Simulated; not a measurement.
**8 Cl2 in a periodic box: molecular dynamics**

The plan is to see how the packed molecules move, order and perhaps react. The start is relaxed first. Runs: 300 steps of 3 fs under a Langevin thermostat at 400 K; 200 steps of 2 fs under a Nosé-Hoover thermostat at 400 K. The molecules were packed at random to 1.57 g/cm³.

All numbers below are computed with an electronic-structure code (DFT PBE, plane waves, PAW, scalar-relativistic, no spin polarisation).

1 further run of the same task is left out (it didn't finish).

## 1. The structure to begin with

The cell holds 16 atoms (Cl16): a = 8.434 Å, b = 8.434 Å, c = 8.434 Å, α = 90.00°, β = 90.00°, γ = 90.00°.

As a file:

```
Cl
1.0
     8.43433    0.00000    0.00000
     0.00000    8.43433    0.00000
     0.00000    0.00000    8.43433
Cl
16
Cartesian
  8.4266 -0.1730 2.9435
  8.0544 0.4367 1.0593
  4.1956 2.8093 4.0350
  2.2592 2.8619 3.4800
  0.5783 3.8258 7.3615
  0.1705 2.1125 6.3822
  4.0321 7.5282 3.9616
  4.7531 7.2764 2.0969
  7.2115 5.4242 1.9396
  6.2404 4.5209 0.4225
  4.5371 1.8418 9.2084
  5.4124 1.4941 7.4270
  2.1311 6.9553 7.1276
  3.8177 5.8791 7.3679
  1.2132 6.1994 4.2424
  -0.1110 6.2691 5.7597
```

## 2. Relaxing the start

Input file input.yaml:

```yaml
accuracy: low
crystal:
  lattice:
    - [8.434327, 0.0, 0.0]
    - [0.0, 8.434327, 0.0]
    - [0.0, 0.0, 8.434327]
  atoms:
    - { symbol: Cl, position: [0.9990879, -0.0205158, 0.3489954] }
    - { symbol: Cl, position: [0.9549492, 0.0517707, 0.1255978] }
    - { symbol: Cl, position: [0.4974431, 0.3330764, 0.4783997] }
    - { symbol: Cl, position: [0.2678527, 0.3393117, 0.4126014] }
    - { symbol: Cl, position: [0.0685615, 0.4535978, 0.872799] }
    - { symbol: Cl, position: [0.0202175, 0.2504679, 0.7566905] }
    - { symbol: Cl, position: [0.4780612, 0.8925644, 0.469704] }
    - { symbol: Cl, position: [0.5635478, 0.8627142, 0.2486133] }
    - { symbol: Cl, position: [0.855017, 0.6431054, 0.2299671] }
    - { symbol: Cl, position: [0.7398757, 0.5360147, 0.0500945] }
    - { symbol: Cl, position: [0.5379363, 0.2183752, 1.0917772] }
    - { symbol: Cl, position: [0.6417109, 0.17714, 0.8805651] }
    - { symbol: Cl, position: [0.2526687, 0.8246372, 0.8450717] }
    - { symbol: Cl, position: [0.4526371, 0.6970402, 0.8735618] }
    - { symbol: Cl, position: [0.1438391, 0.7350191, 0.5029911] }
    - { symbol: Cl, position: [-0.0131635, 0.7432807, 0.6828855] }
basis:
  ecutwfc: 420.0
kpoints:
  mp_grid: { grid: [1, 1, 1] }
hamiltonian:
  xc: pbe
scf:
  occupations: { method: fermi_dirac, width: 0.05 }
  lower_state_search: "off"
relax:
  f_tol: 0.3
  max_steps: 15
  adjacent_minimum: "off"
output:
  write_density: true
  write_potential: true
  elf: true
  volumetric_format: npy
```

Started as:

```sh
> dft run input.yaml --threads 1 --pin off --max-ram 3072MiB --backend cpu --events-out ev --progress --plain --runs-dir out
```

The program printed, cut to the lines that bear on the results:

```text
Warning: RAYON_NUM_THREADS=1 ignored (pool sized by the plan → 1); use --threads N
[...]
Pseudopotentials: kind: paw
Pseudopotential: Cl, paw, valence charge 7, recommended cutoff 420 eV (normal), Cl.paw
Functional definition: PBE
[...]
Crystal: 16 atoms, lattice volume = 600.000 Å³
Basis set: ecut = 420 eV, 11753 PW (Γ), exchange–correlation on 120×120×120 points (8 copies of the dense FFT grid, shifted against one another)
Bands: 72, of which v1, the nominal top of the filled ones, is band 56 counted from 1 (55 counted from 0)
Symmetry: 1 space group operations
Space group: P1 (ITA 1), of the structure as read, at distance tolerance 8.4e-5 Å
k-points: 1
[...]
SCF iter   1: F=—  HF=-17269.921166 eV  |F-HF|=—  |Δ(HF+E_count)|=         —  Δρ=2.15e-3  dr2=3.03e-2  ethr=1.77e-3  ⟨swp⟩=8.0  Hψ=339  notcnv=0
[...]
relax step   1: F+E_penalty+E_count = -17269.91306642 eV  Δ(F+E_penalty+E_count) = +0.000e0 eV  max|allowed force component| = 1.120e0 eV/Å  Δτ_max = 0.0000 Å  (6 SCF iters, dr2 threshold 1.00e-4 eV, accepted)
[...]
relax step   4: F+E_penalty+E_count = -17271.21869162 eV  Δ(F+E_penalty+E_count) = -2.724e-1 eV  max|allowed force component| = 7.098e-1 eV/Å  Δτ_max = 0.1951 Å  (8 SCF iters, accepted)
[...]
relax step   5: F+E_penalty+E_count = -17271.38934791 eV  Δ(F+E_penalty+E_count) = -1.707e-1 eV  max|allowed force component| = 6.246e-1 eV/Å  Δτ_max = 0.1960 Å  (6 SCF iters, dr2 threshold 1.00e-4 eV, accepted)
[...]
```

## 3. The output, continued: start relaxed

Output, continued:

```text
relax step   6: F+E_penalty+E_count = -17271.50077015 eV  Δ(F+E_penalty+E_count) = -1.114e-1 eV  max|allowed force component| = 4.715e-1 eV/Å  Δτ_max = 0.1950 Å  (5 SCF iters, dr2 threshold 1.00e-4 eV, accepted)
preconditioner: auto → Resta (q_TF=auto, 2.063 Å⁻¹)  ε∞=3.1  [insulator: Δε(μ)=2.242 eV  Ē_g=11.043 eV  σ=0.050 eV  W_gap=1.00  n_scr=80 (ndim 8)  ℏωp=16.0 eV  f_vac=0.224  D(μ)=0.00/eV (n_scr^D=0)  ε∞_Penn≈3.1]
relax step   7: F+E_penalty+E_count = -17271.59500811 eV  Δ(F+E_penalty+E_count) = -9.424e-2 eV  max|allowed force component| = 3.195e-1 eV/Å  Δτ_max = 0.1947 Å  (5 SCF iters, dr2 threshold 1.00e-4 eV, accepted)
preconditioner: auto → Resta (q_TF=auto, 2.063 Å⁻¹)  ε∞=3.1  [insulator: Δε(μ)=2.313 eV  Ē_g=11.028 eV  σ=0.050 eV  W_gap=1.00  n_scr=80 (ndim 8)  ℏωp=16.0 eV  f_vac=0.224  D(μ)=0.00/eV (n_scr^D=0)  ε∞_Penn≈3.1]
relax step   8: F+E_penalty+E_count = -17271.68284041 eV  Δ(F+E_penalty+E_count) = -8.783e-2 eV  max|allowed force component| = 1.951e-1 eV/Å  Δτ_max = 0.1948 Å  (8 SCF iters, accepted)
preconditioner: auto → Resta (q_TF=auto, 2.063 Å⁻¹)  ε∞=3.1  [insulator: Δε(μ)=2.357 eV  Ē_g=11.009 eV  σ=0.050 eV  W_gap=1.00  n_scr=80 (ndim 8)  ℏωp=16.0 eV  f_vac=0.225  D(μ)=0.00/eV (n_scr^D=0)  ε∞_Penn≈3.1]
relax step   9: F+E_penalty+E_count = -17271.79302134 eV  Δ(F+E_penalty+E_count) = -1.102e-1 eV  max|allowed force component| = 2.959e-1 eV/Å  Δτ_max = 0.1924 Å  (8 SCF iters, accepted)
preconditioner: auto → Resta (q_TF=auto, 2.063 Å⁻¹)  ε∞=3.1  [insulator: Δε(μ)=2.311 eV  Ē_g=10.984 eV  σ=0.050 eV  W_gap=1.00  n_scr=80 (ndim 8)  ℏωp=16.0 eV  f_vac=0.226  D(μ)=0.00/eV (n_scr^D=0)  ε∞_Penn≈3.1]
relax step  10: F+E_penalty+E_count = -17271.92471843 eV  Δ(F+E_penalty+E_count) = -1.317e-1 eV  max|allowed force component| = 3.351e-1 eV/Å  Δτ_max = 0.1937 Å  (8 SCF iters, accepted)
preconditioner: auto → Resta (q_TF=auto, 2.063 Å⁻¹)  ε∞=3.1  [insulator: Δε(μ)=2.286 eV  Ē_g=10.970 eV  σ=0.050 eV  W_gap=1.00  n_scr=80 (ndim 8)  ℏωp=16.0 eV  f_vac=0.228  D(μ)=0.00/eV (n_scr^D=0)  ε∞_Penn≈3.1]
relax step  11: F+E_penalty+E_count = -17272.05595979 eV  Δ(F+E_penalty+E_count) = -1.312e-1 eV  max|allowed force component| = 5.260e-1 eV/Å  Δτ_max = 0.1937 Å  (5 SCF iters, dr2 threshold 1.00e-4 eV, accepted)
preconditioner: auto → Resta (q_TF=auto, 2.063 Å⁻¹)  ε∞=3.1  [insulator: Δε(μ)=2.304 eV  Ē_g=10.998 eV  σ=0.050 eV  W_gap=1.00  n_scr=80 (ndim 8)  ℏωp=16.0 eV  f_vac=0.230  D(μ)=0.00/eV (n_scr^D=0)  ε∞_Penn≈3.1]
relax step  12: F+E_penalty+E_count = -17272.19191216 eV  Δ(F+E_penalty+E_count) = -1.360e-1 eV  max|allowed force component| = 4.111e-1 eV/Å  Δτ_max = 0.1951 Å  (5 SCF iters, dr2 threshold 1.00e-4 eV, accepted)
preconditioner: auto → Resta (q_TF=auto, 2.063 Å⁻¹)  ε∞=3.1  [insulator: Δε(μ)=2.275 eV  Ē_g=11.019 eV  σ=0.050 eV  W_gap=1.00  n_scr=80 (ndim 8)  ℏωp=16.0 eV  f_vac=0.231  D(μ)=0.00/eV (n_scr^D=0)  ε∞_Penn≈3.1]
relax step  13: F+E_penalty+E_count = -17272.29456699 eV  Δ(F+E_penalty+E_count) = -1.027e-1 eV  max|allowed force component| = 1.079e-1 eV/Å  Δτ_max = 0.1950 Å  (5 SCF iters, dr2 threshold 1.00e-4 eV, accepted)
preconditioner: auto → Resta (q_TF=auto, 2.063 Å⁻¹)  ε∞=3.1  [insulator: Δε(μ)=2.222 eV  Ē_g=11.016 eV  σ=0.050 eV  W_gap=1.00  n_scr=80 (ndim 8)  ℏωp=16.0 eV  f_vac=0.230  D(μ)=0.00/eV (n_scr^D=0)  ε∞_Penn≈3.1]
relax step  14: F+E_penalty+E_count = -17272.29457507 eV  Δ(F+E_penalty+E_count) = -8.075e-6 eV  max|allowed force component| = 1.082e-1 eV/Å  Δτ_max = 0.0000 Å  (5 SCF iters, accepted)
NSCF: frozen V_eff on 1 k-points
the band table was solved once a step of the walk had ended and its energy, with any forces and stress, was formed, with the checks that follow a solve (440 applications of the Hamiltonian). They found nothing against the state; the energy, forces and stress were not computed again (output.eigenvalues in the input reference)
[...]
Free energy (F): -17272.294575 eV
Harris-Foulkes:  -17272.294575 eV  (|F-HF|=9.82e-11)
Internal energy: -17272.294575 eV  (E = F + TS)
E sigma→0 (E₀):  -17272.294575 eV
Fermi energy:    -0.112533 eV
--- Per-component energies (eV) ---
  E_band       = -786.983970
  E_kinetic    = 2547.127179
  E_local      = -5668.152528  (includes V_loc(G=0)·N_el)
  E_nonlocal   = 458.116962
  E_hartree    = 1873.547218
  E_xc         = -1695.449406
  E_vxc        = -1926.906739  (∫ρ·V_xc dr)
  E_paw        = -10542.941018  (= ΣΔE_a)
  E_vpaw       = 55.735025  (= ΣTr[D̂ρ^β])
  E_aug_tail   = 0.001472  (compensation charges beyond the density's cutoff)
  E_ewald      = -4244.544454
  E_smearing   = -0.000000  (= −TS)
  E_closure    = 0.000000  (closes the sum)
  Σ components = -17272.294575   (vs F -17272.294575, Δ=0.00e0)
--- Forces (eV/Å), atoms counted from 1 ---
  atom   1  Cl     0.01335232     0.04613574    -0.02642168
  atom   2  Cl     0.01567869     0.05462388     0.06033137
  atom   3  Cl    -0.01708404    -0.03142508    -0.04054583
  atom   4  Cl     0.05929140    -0.08935227     0.02610499
  atom   5  Cl    -0.10815402    -0.07642709    -0.10298983
  atom   6  Cl     0.05619785     0.05179274    -0.00965030
  atom   7  Cl     0.02001427    -0.03929026     0.00708076
  atom   8  Cl    -0.03678177    -0.00718997     0.04077518
  atom   9  Cl     0.00037539     0.02175952    -0.03597510
  atom  10  Cl     0.00220869     0.00395002    -0.02472763
  atom  11  Cl    -0.00118362     0.00559633    -0.00609304
  atom  12  Cl    -0.01991808     0.04217268    -0.02931042
  atom  13  Cl     0.04279470    -0.00444767     0.06495416
  atom  14  Cl    -0.01399352     0.00797904     0.02880143
  atom  15  Cl    -0.07654922     0.03516213     0.04069336
  atom  16  Cl     0.06374817    -0.02104924     0.00697096
  max |Σ_I F_I| component: 9.53e-6 eV/Å
--- Band table (eV) ---
  k-point 0: bands = ["-18.1398", "-17.8107", "-17.7350", "-17.6319", "-17.4438", "-17.3945", "-17.3572", "-17.0793", "-14.0373", "-13.9578", "-13.8310", "-13.7741", "-13.6217", "-13.5927", "-13.5585", "-13.3207", "-6.6616", "-6.5123", "-6.2708", "-6.2095", "-6.1345", "-6.0410", "-5.9749", "-5.8046", "-4.7566", "-4.6788", "-4.5389", "-4.4851", "-4.3794", "-4.2986", "-4.2791", "-4.1766", "-4.0912", "-4.0522", "-3.9980", "-3.8615", "-3.7922", "-3.7600", "-3.7118", "-3.6721", "-2.1747", "-2.1474", "-1.9562", "-1.9298", "-1.8918", "-1.8149", "-1.7102", "-1.7002", "-1.6291", "-1.5921", "-1.5564", "-1.4917", "-1.4809", "-1.4200", "-1.3469", "-1.2223", "0.9977", "1.1040", "1.2852", "1.3105", "1.4505", "1.4753", "1.5327", "1.7439", "4.8599", "6.3543", "6.5497", "6.6131", "6.8779", "6.9953", "7.1796", "7.3873"]
--- Relaxed structure (14 steps of the walk, 14 accepted, 0 SCFs on fresh bases) ---
  F+E_penalty+E_count = -17272.29457507 eV   max|allowed force component| = 1.082e-1 eV/Å
  atoms:
    - { symbol: Cl, position: [1.0063645803430024, 0.1378440005650118, 0.3230652947981414] }
    - { symbol: Cl, position: [0.9912795537456107, 0.118332092840849, 0.08023150911464902] }
    - { symbol: Cl, position: [0.5724096618423345, 0.3468829968992628, 0.45269931456272494] }
    - { symbol: Cl, position: [0.34693821900548333, 0.29061017270689254, 0.3935773590783908] }
    - { symbol: Cl, position: [0.1223695882930884, 0.36722556266726264, 0.758765638278215] }
    - { symbol: Cl, position: [0.01324808351774451, 0.1582986970109084, 0.721263089079527] }
    - { symbol: Cl, position: [0.4798335953308421, 0.7713578617207562, 0.5690826120996075] }
    - { symbol: Cl, position: [0.48892539032053944, 0.7672375228229686, 0.32312707977907135] }
    - { symbol: Cl, position: [0.9205829473900847, 0.6275089081749886, 0.1906546928986797] }
    - { symbol: Cl, position: [0.7796525662184592, 0.5414297050451508, 0.02007296228253649] }
    - { symbol: Cl, position: [0.47471059354126727, 0.24021970164056491, 1.0639307381976908] }
    - { symbol: Cl, position: [0.5773015741684817, 0.20314662618661064, 0.8513646826331206] }
    - { symbol: Cl, position: [0.2601689018646748, 0.8814150147237304, 0.9799408778829442] }
    - { symbol: Cl, position: [0.46959325996134677, 0.7614644319361092, 0.9697303827685922] }
    - { symbol: Cl, position: [0.10141379696828282, 0.7576712617623209, 0.580713295022726] }
    - { symbol: Cl, position: [-0.1445501125112427, 0.7669552432966119, 0.5920955715233833] }
```

Run time: 36 s. Hardware: 1 thread of Arm Neoverse V2, shared host; peak memory 0.48 GiB.

Step by step:

```tsv
step	energy from step 1 (eV/cell)	largest force component (eV/Å)
1	0.0000	1.1202
2	-0.6489	0.4097
3	-1.0332	0.5045
4	-1.3056	0.7098
5	-1.4763	0.6246
6	-1.5877	0.4715
7	-1.6819	0.3195
8	-1.7698	0.1951
9	-1.8800	0.2959
10	-2.0117	0.3351
11	-2.1429	0.5260
12	-2.2788	0.4111
13	-2.3815	0.1079
14	-2.3815	0.1082
```

Step 1 is the start. Step 14 solves the same geometry again.

The largest move, 1.36 Å, is shared by several atoms, Cl16 among them.

## 4. Run 1

300 steps of 3 fs under a Langevin thermostat at 400 K, from the relaxed start.

Input file input.yaml:

```yaml
accuracy: low
crystal:
  lattice:
    - [8.434327, 0.0, 0.0]
    - [0.0, 8.434327, 0.0]
    - [0.0, 0.0, 8.434327]
  atoms:
    - { symbol: Cl, position: [1.00636458, 0.137844, 0.32306529] }
    - { symbol: Cl, position: [0.99127955, 0.11833209, 0.08023151] }
    - { symbol: Cl, position: [0.57240966, 0.346883, 0.45269931] }
    - { symbol: Cl, position: [0.34693822, 0.29061017, 0.39357736] }
    - { symbol: Cl, position: [0.12236959, 0.36722556, 0.75876564] }
    - { symbol: Cl, position: [0.01324808, 0.1582987, 0.72126309] }
    - { symbol: Cl, position: [0.4798336, 0.77135786, 0.56908261] }
    - { symbol: Cl, position: [0.48892539, 0.76723752, 0.32312708] }
    - { symbol: Cl, position: [0.92058295, 0.62750891, 0.19065469] }
    - { symbol: Cl, position: [0.77965257, 0.54142971, 0.02007296] }
    - { symbol: Cl, position: [0.47471059, 0.2402197, 1.06393074] }
    - { symbol: Cl, position: [0.57730157, 0.20314663, 0.85136468] }
    - { symbol: Cl, position: [0.2601689, 0.88141501, 0.97994088] }
    - { symbol: Cl, position: [0.46959326, 0.76146443, 0.96973038] }
    - { symbol: Cl, position: [0.1014138, 0.75767126, 0.5807133] }
    - { symbol: Cl, position: [-0.14455011, 0.76695524, 0.59209557] }
basis:
  ecutwfc: 420.0
kpoints:
  mp_grid: { grid: [1, 1, 1] }
hamiltonian:
  xc: pbe
scf:
  occupations: { method: fermi_dirac, width: 0.05 }
  lower_state_search: "off"
md:
  timestep: 3.0
  n_steps: 300
  ensemble: nvt_langevin
  temperature: 400.0
  initial_velocities: maxwell_boltzmann
  seed: 897073
  friction: 0.02
```

Started as:

```sh
> dft run input.yaml --threads 1 --pin off --max-ram 3072MiB --backend cpu --events-out ev --progress --plain --runs-dir out
```

The program printed, cut to the lines that bear on the results:

```text
Warning: md: disabling space-group detection — thermal motion breaks the input geometry's symmetry, so no spatial operation reduces the k-mesh or symmetrises the density; time reversal is kept, so that k and −k are solved as one point where they differ and the mesh holds both, and exact [...]
Warning: RAYON_NUM_THREADS=1 ignored (pool sized by the plan → 1); use --threads N
[...]
Pseudopotentials: kind: paw
Pseudopotential: Cl, paw, valence charge 7, recommended cutoff 420 eV (normal), Cl.paw
Functional definition: PBE
[...]
Crystal: 16 atoms, lattice volume = 600.000 Å³
[...]
md step     4: t =    12.00 fs  T =   341.7 K  F+E_penalty+E_count = -17272.13732692 eV  E_kin = 0.706689 eV  (8 SCF iters)
[...]
md step     6: t =    18.00 fs  T =   350.2 K  F+E_penalty+E_count = -17272.09639116 eV  E_kin = 0.724208 eV  (7 SCF iters)
[...]
md step     8: t =    24.00 fs  T =   406.4 K  F+E_penalty+E_count = -17272.12251029 eV  E_kin = 0.840501 eV  (6 SCF iters)
md step     9: t =    27.00 fs  T =   375.7 K  F+E_penalty+E_count = -17272.13656577 eV  E_kin = 0.777106 eV  (6 SCF iters)
md step    10: t =    30.00 fs  T =   313.8 K  F+E_penalty+E_count = -17272.14742471 eV  E_kin = 0.648915 eV  (8 SCF iters)
```

## 5. The log goes on: dynamics from the start

The log, continued, cut to the lines that bear on the results:

```text
md step    11: t =    33.00 fs  T =   256.7 K  F+E_penalty+E_count = -17272.15601800 eV  E_kin = 0.530997 eV  (6 SCF iters)
[...]
md step    27: t =    81.00 fs  T =   301.1 K  F+E_penalty+E_count = -17271.90686264 eV  E_kin = 0.622789 eV  (7 SCF iters)
[...]
md step    43: t =   129.00 fs  T =   222.3 K  F+E_penalty+E_count = -17271.66539374 eV  E_kin = 0.459826 eV  (7 SCF iters)
[...]
  atom   3  Cl    -1.34288812     0.30761062    -0.42222249
  atom   4  Cl     1.37499430    -0.55303376     0.32522287
  atom   5  Cl     0.00944250     0.55430439     0.26273505
  atom   6  Cl     0.15292736    -0.63804950    -0.33258172
  atom   7  Cl    -0.16766948     0.31840755    -0.54116346
  atom   8  Cl    -0.08988861     0.22189866     0.04145763
[...]
--- MD trajectory: 300 steps, t = 0.0 → 900.0 fs ---
  final state: T = 419.6 K   F+E_penalty+E_count = -17272.08714293 eV   E_kin = 0.867823 eV
```

It took 11 min on 1 thread of Arm Neoverse V2, shared host; peak memory 0.5 GiB.

## 6. Frames and traces

One step in 22; energies are changes from step 0; msd is the mean square displacement from the start, the centre of mass held:

```tsv
time (fs)	T (K)	potential energy change (meV/atom)	msd Cl (Å²)
0.0	375	0.0	0.000
66.0	339	21.0	0.052
132.0	224	39.3	0.123
198.0	356	31.8	0.178
264.0	414	25.1	0.239
330.0	434	2.1	0.262
396.0	386	8.3	0.248
462.0	389	16.3	0.297
528.0	563	-2.3	0.408
594.0	547	4.7	0.460
660.0	485	12.6	0.497
726.0	425	10.7	0.483
792.0	504	17.1	0.503
858.0	481	12.7	0.595
900.0	420	13.0	0.610
```

time (fs), T (K) and a bar:
```
      0.0        375 ############
     39.0        313 #####
     78.0        312 #####
    117.0        263 
    156.0        348 #########
    195.0        428 ##################
    234.0        537 ##############################
    273.0        351 ##########
    312.0        458 #####################
    351.0        305 #####
    390.0        343 #########
    429.0        342 #########
    471.0        344 #########
    510.0        398 ###############
    549.0        442 ####################
    588.0        429 ##################
    627.0        407 ################
    666.0        404 ###############
    705.0        475 #######################
    744.0        347 #########
    783.0        414 ################
    822.0        453 #####################
    861.0        470 #######################
    900.0        420 #################
```

Pair distribution over the second half of the run:

```tsv
r (Å)	g Cl–Cl
0.68	0.00
0.84	0.00
1.00	0.00
1.16	0.00
1.32	0.00
1.48	0.00
1.64	0.00
1.80	0.00
1.96	2.19
2.12	2.40
2.28	0.14
2.44	0.00
2.60	0.06
2.76	0.33
2.92	0.67
3.08	0.60
3.24	0.52
3.40	1.09
3.56	1.30
3.72	1.43
3.88	1.08
4.04	1.24
```

First peaks of g(r) (not always the tallest), and, where a minimum follows, the mean number of second-named atoms round a first-named one up to the next minimum:

```tsv
pair	peak (Å)	height	minimum (Å)	neighbours
Cl–Cl	2.04	3.4	2.44	1.0
```

Maxima of the velocity power spectrum (cm⁻¹, relative height; resolution about 74 cm⁻¹): 120 (100), 480 (31).

(Part 1 of 2 ends here.)
